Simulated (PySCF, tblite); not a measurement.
# C₄H₁₂BNO: geometry, infrared bands and NMR shifts

Wanted: the infrared bands and NMR shifts of C₄H₁₂BNO (`CC[N@H+]1[BH2-]COC1`), by calculation.

Computed with tblite 0.8.0 and PySCF 2.14.0, with density-fitted response routines of our own, on a single molecule in the gas phase. Atoms are numbered from 0 throughout.

### Step 1. The starting structure

19 atoms, charge 0, multiplicity 1; geometry from: force field or distance geometry start.

Bonds of the start (Å): C0–C1 1.50, C1–N2 1.40, N2–B3 1.54, B3–C4 1.59, C4–O5 1.39, O5–C6 1.41, C6–N2 1.45, C0–H7 1.12, C0–H8 1.10, C0–H9 1.12, C1–H10 1.12, C1–H11 1.12, N2–H12 1.03, B3–H13 1.19, B3–H14 1.17, C4–H15 1.12, C4–H16 1.10, C6–H17 1.10, C6–H18 1.12.

### Step 2. Optimising the geometry with GFN2-xTB

What the job is given:

```
{"job": {"kind": "relax", "xc": "GFN2-xTB", "basis": "xTB"}, "charge": 0, "multiplicity": 1}
C      2.355600     0.230700    -0.237300
C      1.185000    -0.642100     0.101700
N     -0.063200    -0.263300    -0.419000
B     -1.130700    -0.806100     0.544600
C     -2.353200     0.122400     0.127100
O     -1.780200     1.176300    -0.576400
C     -0.392900     1.142100    -0.328500
H      3.265300    -0.271500     0.172300
H      2.533500     0.347800    -1.316400
H      2.276100     1.202500     0.304200
H      1.084700    -0.772400     1.211700
H      1.417600    -1.665100    -0.295600
H     -0.275900    -0.574400    -1.377000
H     -0.790500    -0.500000     1.641000
H     -1.339800    -1.949500     0.410600
H     -2.979600    -0.509200    -0.546600
H     -2.914100     0.431800     1.016200
H      0.067700     1.745900    -1.128100
H     -0.175100     1.563500     0.687800
```

Run with:

```console
$ OMP_NUM_THREADS=1 python probes_run.py task.json out
```

This one command runs all jobs of the session in turn.

Output:

```text
step      E/eV     max force
  0    -622.67300    2.846
  1    -622.95453    1.044
  2    -623.06399    0.836
  3    -623.15661    0.653
  4    -623.21044    0.459
  5    -623.24723    0.380
  6    -623.27411    0.391
  7    -623.29866    0.387
  8    -623.31807    0.345
  9    -623.33082    0.211
 10    -623.33832    0.215
 11    -623.34452    0.234
 12    -623.35205    0.227
 13    -623.36070    0.268
 14    -623.36903    0.217
 15    -623.37586    0.166
 16    -623.38152    0.167
 17    -623.38709    0.239
 18    -623.39262    0.222
 19    -623.39705    0.158
 20    -623.40039    0.142
 21    -623.40350    0.142
 22    -623.40719    0.198
 23    -623.41168    0.184
 24    -623.41652    0.181
 25    -623.42126    0.185
 26    -623.42616    0.202
 27    -623.43152    0.223
 28    -623.43630    0.163
 29    -623.43954    0.106
 30    -623.44184    0.123
 31    -623.44411    0.148
 32    -623.44683    0.153
 33    -623.44985    0.145
 34    -623.45264    0.131
 35    -623.45495    0.121
 36    -623.45692    0.113
 37    -623.45876    0.096
 38    -623.46078    0.132
 39    -623.46298    0.131
 40    -623.46507    0.097
 41    -623.46705    0.098
 42    -623.46929    0.100
 43    -623.47232    0.158
 44    -623.47620    0.188
 45    -623.48022    0.137
 46    -623.48344    0.148
 47    -623.48596    0.162
 48    -623.48847    0.154
 49    -623.49099    0.131
 50    -623.49270    0.149
 51    -623.49503    0.108
 52    -623.49692    0.102
 53    -623.49841    0.117
 54    -623.49941    0.073
 55    -623.50006    0.052
 56    -623.50056    0.051
 57    -623.50101    0.061
 58    -623.50136    0.042
 59    -623.50159    0.041
 60    -623.50178    0.041
 61    -623.50204    0.049
 62    -623.50242    0.062
 63    -623.50291    0.055
 64    -623.50337    0.047
 65    -623.50374    0.050
 66    -623.50414    0.048
 67    -623.50466    0.063
 68    -623.50522    0.063
 69    -623.50566    0.036
 70    -623.50596    0.042
 71    -623.50625    0.047
 72    -623.50664    0.061
 73    -623.50709    0.057
 74    -623.50748    0.049
 75    -623.50775    0.045
 76    -623.50802    0.045
 77    -623.50836    0.053
 78    -623.50866    0.044
 79    -623.50887    0.030
 80    -623.50903    0.027
 81    -623.50919    0.027
 82    -623.50933    0.029
 83    -623.50941    0.019
 84    -623.50946    0.014
 85    -623.50949    0.014
 86    -623.50951    0.010
 87    -623.50953    0.011
 88    -623.50955    0.010
 89    -623.50956    0.008
```

The steps of the relaxation: (not every step is listed)

```tsv
step	energy from step 0 (eV)	largest force (eV/Å)
0	0.0000	2.8464
1	-0.2815	1.0438
2	-0.3910	0.8362
3	-0.4836	0.6526
4	-0.5374	0.4592
5	-0.5742	0.3803
6	-0.6011	0.3907
7	-0.6257	0.3871
8	-0.6451	0.3452
15	-0.7029	0.1661
22	-0.7342	0.1976
29	-0.7665	0.1062
36	-0.7839	0.1134
43	-0.7993	0.1578
50	-0.8197	0.1488
57	-0.8280	0.0610
64	-0.8304	0.0470
71	-0.8333	0.0474
78	-0.8357	0.0440
84	-0.8365	0.0139
85	-0.8365	0.0137
86	-0.8365	0.0102
87	-0.8365	0.0114
88	-0.8365	0.0105
89	-0.8366	0.0081
```

Distances of close pairs at the start and the end, largest changes first:

```tsv
bond	before (Å)	after (Å)	change (Å)
N2–B3	1.537	1.650	+0.113
C4–O5	1.391	1.452	+0.062
C1–N2	1.405	1.458	+0.054
B3–C4	1.591	1.643	+0.052
O5–C6	1.410	1.372	-0.038
C0–H7	1.117	1.087	-0.030
C1–H10	1.122	1.092	-0.030
N2–C6	1.446	1.476	+0.030
```

The end geometry stands in the next job.

### Step 3. Harmonic vibrations with GFN2-xTB

What the job is given:

```
{"job": {"kind": "ir", "xc": "GFN2-xTB", "basis": "xTB"}, "charge": 0, "multiplicity": 1}
C      2.458605     0.136086    -0.433615
C      1.304485    -0.500767     0.331264
N     -0.001713    -0.211984    -0.249242
B     -1.276543    -1.018725     0.420076
C     -2.438116     0.102314     0.116818
O     -1.769915     1.198643    -0.561815
C     -0.455597     1.190142    -0.169204
H      3.403083    -0.172435     0.006241
H      2.450635    -0.177751    -1.475817
H      2.406750     1.221498    -0.395992
H      1.293134    -0.151732     1.366312
H      1.420658    -1.586795     0.346886
H     -0.007515    -0.480699    -1.231053
H     -1.033833    -1.152840     1.576552
H     -1.395840    -2.043058    -0.170063
H     -3.234799    -0.212967    -0.557177
H     -2.911394     0.502889     1.020834
H      0.106843     1.860929    -0.829878
H     -0.328733     1.506499     0.881410
```

Output:

```text
mode    cm-1     km/mol
  1      73.2      0.17
  2     104.8      6.98
  3     192.0      9.85
  4     212.2      1.68
  5     254.8      7.13
  6     354.9      1.92
  7     401.2      0.85
  8     526.2      3.87
  9     600.2     13.84
 10     700.2     29.97
 11     710.7      6.23
 12     820.7     13.85
 13     847.4     11.90
 14     883.3     23.05
 15     949.7      4.92
 16     955.7     38.67
 17     985.3      6.98
 18    1005.7      5.65
 19    1032.1     21.17
 20    1059.1     18.00
 21    1077.8     76.62
 22    1096.6     71.74
 23    1132.1    135.71
 24    1152.7      8.58
 25    1163.5     35.92
 26    1195.7     19.55
 27    1231.6     11.51
 28    1244.6     76.37
 29    1255.0      7.97
 30    1278.7      9.78
 31    1311.5      1.11
 32    1329.8      6.40
 33    1363.2     62.77
 34    1413.5      7.57
 35    1469.1      1.46
 36    1476.8      2.99
 37    1495.0      4.38
 38    1500.0      3.10
 39    1501.1      4.99
 40    2474.3    232.43
 41    2487.1    189.72
 42    2824.1     60.33
 43    2905.1     92.44
 44    2923.9     56.68
 45    2980.6     11.78
 46    2988.8     59.16
 47    2992.2     16.05
 48    3032.5     34.25
 49    3046.3     31.10
 50    3057.6     16.55
 51    3331.8      2.22
```

The strongest bands and the atoms that carry them (share of the mass-weighted mode):

```tsv
cm⁻¹	km/mol	atoms
1078	76.6	H13 41 %, H14 24 %, B3 16 %
1097	71.7	O5 25 %, C6 25 %, C1 11 %
1132	135.7	N2 16 %, C1 14 %, C6 14 %, H12 11 %
1245	76.4	H13 40 %, H14 39 %
1363	62.8	H12 44 %, H10 17 %, H18 11 %, C1 11 %
2474	232.4	H13 72 %, H14 19 %
2487	189.7	H14 74 %, H13 21 %
2905	92.4	H16 91 %
```

### Step 4. Shielding tensors: PBE0/pcSseg-1

Settings changed since step 3:

```diff
@@ -1,2 +1,2 @@
-{"job": {"kind": "ir", "xc": "GFN2-xTB", "basis": "xTB"}, "charge": 0, "multiplicity": 1}
+{"job": {"kind": "nmr", "xc": "PBE0", "basis": "pcSseg-1"}, "charge": 0, "multiplicity": 1}
 C      2.458605     0.136086    -0.433615
```

With the program's defaults for keys left out, this is: GIAO PBE0/pcSseg-1 NMR shielding, non-relativistic, gas phase.

Output:

```text
coarse grid: 15024 points
cycle   1  E = -313.9143860179  dE =  8.174e-01  |g| = 6.287e-01  |ddm| = 3.607e+00
cycle   2  E = -313.8630315961  dE =  5.135e-02  |g| = 8.557e-01  |ddm| = 1.310e+00
cycle   3  E = -314.0020393841  dE = -1.390e-01  |g| = 1.218e-01  |ddm| = 7.902e-01
cycle   4  E = -314.0050133812  dE = -2.974e-03  |g| = 3.275e-02  |ddm| = 1.254e-01
cycle   5  E = -314.0052668907  dE = -2.535e-04  |g| = 7.677e-03  |ddm| = 3.365e-02
cycle   6  E = -314.0052787736  dE = -1.188e-05  |g| = 2.284e-03  |ddm| = 7.217e-03
cycle   7  E = -314.0052799786  dE = -1.205e-06  |g| = 2.761e-04  |ddm| = 1.795e-03
final grid: 142704 points
cycle   8  E = -314.0553042023  dE = -5.605e-05  |g| = 1.191e-02  |ddm| = 3.082e-02
cycle   9  E = -314.0552798495  dE =  2.435e-05  |g| = 1.670e-02  |ddm| = 1.923e-02
cycle  10  E = -314.0553337669  dE = -5.392e-05  |g| = 1.780e-03  |ddm| = 1.151e-02
cycle  11  E = -314.0553344216  dE = -6.547e-07  |g| = 2.097e-04  |ddm| = 1.547e-03
cycle  12  E = -314.0553344300  dE = -8.486e-09  |g| = 5.569e-05  |ddm| = 1.940e-04
cycle  13  E = -314.0553344307  dE = -6.289e-10  |g| = 2.249e-05  |ddm| = 6.813e-05
converged SCF energy = -314.0553344307

GIAO shielding tensors (ppm)
atom      isotropic    diamagn.    paramagn.     s11        s22        s33       span
  0 C      169.969     247.693     -77.724    154.799    168.780    186.328     31.529
  1 C      142.062     245.205    -103.143    116.250    139.700    170.236     53.986
  2 N      177.492     324.392    -146.900    148.321    181.480    202.674     54.353
  3 B      117.268     188.343     -71.075     97.067    110.866    143.870     46.803
  4 C      119.426     249.902    -130.477     71.480     98.245    188.552    117.072
  5 O      272.137     396.632    -124.495    201.096    276.449    338.865    137.769
  6 C      100.628     245.727    -145.099     65.972    102.295    133.615     67.643
  7 H       30.414      27.431       2.983     25.955     27.314     37.975     12.020
  8 H       30.744      29.697       1.048     26.733     28.818     36.682      9.950
  9 H       30.440      29.996       0.443     25.697     29.773     35.849     10.153
 10 H       29.122      31.271      -2.150     24.281     29.237     33.847      9.566
 11 H       28.365      30.398      -2.034     22.018     29.048     34.028     12.010
 12 H       29.023      35.407      -6.383     23.081     27.187     36.802     13.720
 13 H       29.795      31.336      -1.542     26.258     29.603     33.523      7.265
 14 H       29.381      31.275      -1.894     26.459     28.197     33.489      7.030
 15 H       27.854      30.299      -2.445     24.093     25.937     33.532      9.439
 16 H       27.929      30.114      -2.185     23.897     26.339     33.552      9.654
 17 H       26.820      30.803      -3.984     21.399     27.946     31.114      9.716
 18 H       27.893      31.378      -3.485     23.026     28.103     32.550      9.524
```

Wall time 45 s (1 thread of Arm Neoverse N1, shared host); peak memory 0.82 GiB.

Shifts follow as δ = σ(reference) − σ, with reference shieldings (ppm) from runs at the same level and on the same kind of geometry: 1H TMS 31.72, 13C TMS 186.9, 15N NH3 267.7, 17O H2O 336.1, 11B BF3·OEt2 100.1. The references are single molecules in the gas phase, so shifts against H2O, NH3, PH3, H3PO4 or CFCl3 are not on the usual liquid scales and can be off by tens of ppm. Atoms listed in one row are averaged.

```tsv
atoms	environment	σ (ppm)	δ (ppm)	δ scaled to CDCl3
C6	sp3 CH2 bonded to N and O	100.6	86.3	82.3
C4	sp3 CH2 bonded to B and O	119.4	67.5	64.0
C1	sp3 CH2 bonded to N	142.1	44.9	41.9
C0	methyl carbon	170.0	17.0	14.6
H17	hydrogen on an sp3 CH2 bonded to N and O	26.82	4.90	4.72
H15	hydrogen on an sp3 CH2 bonded to B and O	27.85	3.86	3.75
H18	hydrogen on an sp3 CH2 bonded to N and O	27.89	3.82	3.71
H16	hydrogen on an sp3 CH2 bonded to B and O	27.93	3.79	3.68
H11	hydrogen on an sp3 CH2 bonded to N	28.36	3.35	3.27
H12	hydrogen on a donor nitrogen of a Lewis adduct	29.02	2.69	–
H10	hydrogen on an sp3 CH2 bonded to N	29.12	2.60	2.55
H14	hydrogen on a boron bonded to C, N, in a 5-membered ring	29.38	2.34	–
H13	hydrogen on a boron bonded to C, N, in a 5-membered ring	29.79	1.92	–
H7, H8, H9	hydrogen on a methyl carbon	30.53	1.18	1.22
N2	donor nitrogen of a Lewis adduct	177.5	90.2	–
B3	boron bonded to C, N, 2 H, in a 5-membered ring	117.3	-17.2	–
O5	ether oxygen	272.1	63.9	–
```

The scaled column applies a straight-line fit of computed shieldings to shifts measured in CDCl3 (root-mean-square error 0.16 ppm for H, 1.9 ppm for C).

The run also stored atomic charges by several schemes (e):

```tsv
atoms	Mulliken	IAO	Hirshfeld	ESP fit
C0	-0.29	-0.43	-0.12	-0.34
C1	-0.08	-0.15	0.00	0.05
N2	-0.54	-0.17	-0.01	-0.16
B3	0.03	-0.24	-0.05	-0.02
C4	-0.14	-0.19	-0.08	0.11
O5	-0.51	-0.39	-0.16	-0.45
C6	0.26	0.05	0.06	0.14
```

Mayer bond orders: C0–C1 1.05, C1–N2 0.91, N2–B3 0.58, B3–C4 0.92, C4–O5 0.84, O5–C6 1.03, C6–N2 0.87.

Ring of atoms N2, B3, C4, O5, C6: NICS(0) -7.0, NICS(1) -3.4, NICS(1)zz -4.3 ppm (means of both faces).

### Step 5. Summary of results

| quantity | value |
| --- | --- |
| strongest single infrared mode (GFN2-xTB) | 2474 cm⁻¹, 232 km/mol |
| zero-point energy (GFN2-xTB) | 103.5 kcal/mol |
| 13C shifts against TMS (PBE0/pcSseg-1) | 86.3, 67.5, 44.9, 17.0 ppm |
| 1H shifts against TMS (PBE0/pcSseg-1, means over atoms taken as alike) | 4.90, 3.86, 3.82, 3.79, 3.35, 2.69, 2.60, 2.34, 1.92, 1.18 ppm |
| 15N shifts against NH3 (PBE0/pcSseg-1) | 90.2 ppm |
| 11B shifts against BF3·OEt2 (PBE0/pcSseg-1) | -17.2 ppm |
| 17O shifts against H2O (PBE0/pcSseg-1) | 63.9 ppm |

**Reading.** Relaxing lowered the energy by 0.837 eV in 89 steps; the close pair that moved most is N2–B3, from 1.537 to 1.650 Å. No mode is imaginary among the 51: a minimum at this level. The strongest single mode, at 2474 cm⁻¹, moves mainly H13. GFN2-xTB is a fitted tight-binding method: band positions and strengths are rough. Its intensities can rank the bands wrongly. At PBE0/pcSseg-1: Shielding is most anisotropic at O5 (span 138 ppm, paramagnetic term -124 ppm).
